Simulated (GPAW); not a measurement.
RuSe:

```
Ru Se
1.0
     3.18769    0.00000    0.00000
     0.00000    3.18769    0.00000
     0.00000    0.00000    3.18769
Ru Se
1 1
Cartesian
  0.0000 0.0000 0.0000
  1.5938 1.5938 1.5938
```

The cell comes from a database or a generator and needn't be the stable form of this composition.

| Item | Value |
| --- | --- |
| Program | GPAW 26.7.0 |
| Task | relaxation of cell and atoms |
| Functional | PBE |
| Potentials or basis | GPAW PAW data sets (gpaw-data 1.2.1) |
| Cutoff | 600 eV |
| Basis | pw |
| k mesh | 8 × 8 × 8 |
| Occupations | fermi-dirac, width 0.05 eV |
| Spin | no spin polarisation |

At the start: pressure -8.5 GPa; volume 16.20 Å³/atom.

Problem. How do energy, volume and symmetry change on relaxing?

Solution. Over 4 steps the energy falls by 24.2 meV/atom and the volume is 15.32 Å³/atom (-5.4 %); space group Pm-3m (No. 221, to 0.05 Å).

The path:
```tsv
step	energy change (eV)	largest force (eV/Å)	pressure (GPa)	volume (Å³)
1	0.0000	0.0000	-8.50	32.39
2	-0.0264	0.0000	-5.96	31.80
3	-0.0481	0.0000	0.61	30.53
4	-0.0483	0.0000	-0.04	30.64
```

Final structure:
```cif
data_structure
_symmetry_space_group_name_H-M 'P 1'
_symmetry_Int_Tables_number 1
_cell_length_a 3.1292
_cell_length_b 3.1292
_cell_length_c 3.1292
_cell_angle_alpha 90.000
_cell_angle_beta 90.000
_cell_angle_gamma 90.000
_cell_volume 30.64
loop_
_atom_site_label
_atom_site_type_symbol
_atom_site_fract_x
_atom_site_fract_y
_atom_site_fract_z
_atom_site_occupancy
Ru1 Ru 0.00000 0.00000 0.00000 1
Se1 Se 0.50000 0.50000 0.50000 1
```

Caveat: the real-space grid changes only in steps as the cell moves.

Cost: the PBE cell relaxation behind this (2 atoms in its input) took 44 s of wall time on one thread of Arm Neoverse V2. The host was shared with other jobs, which can slow a run.
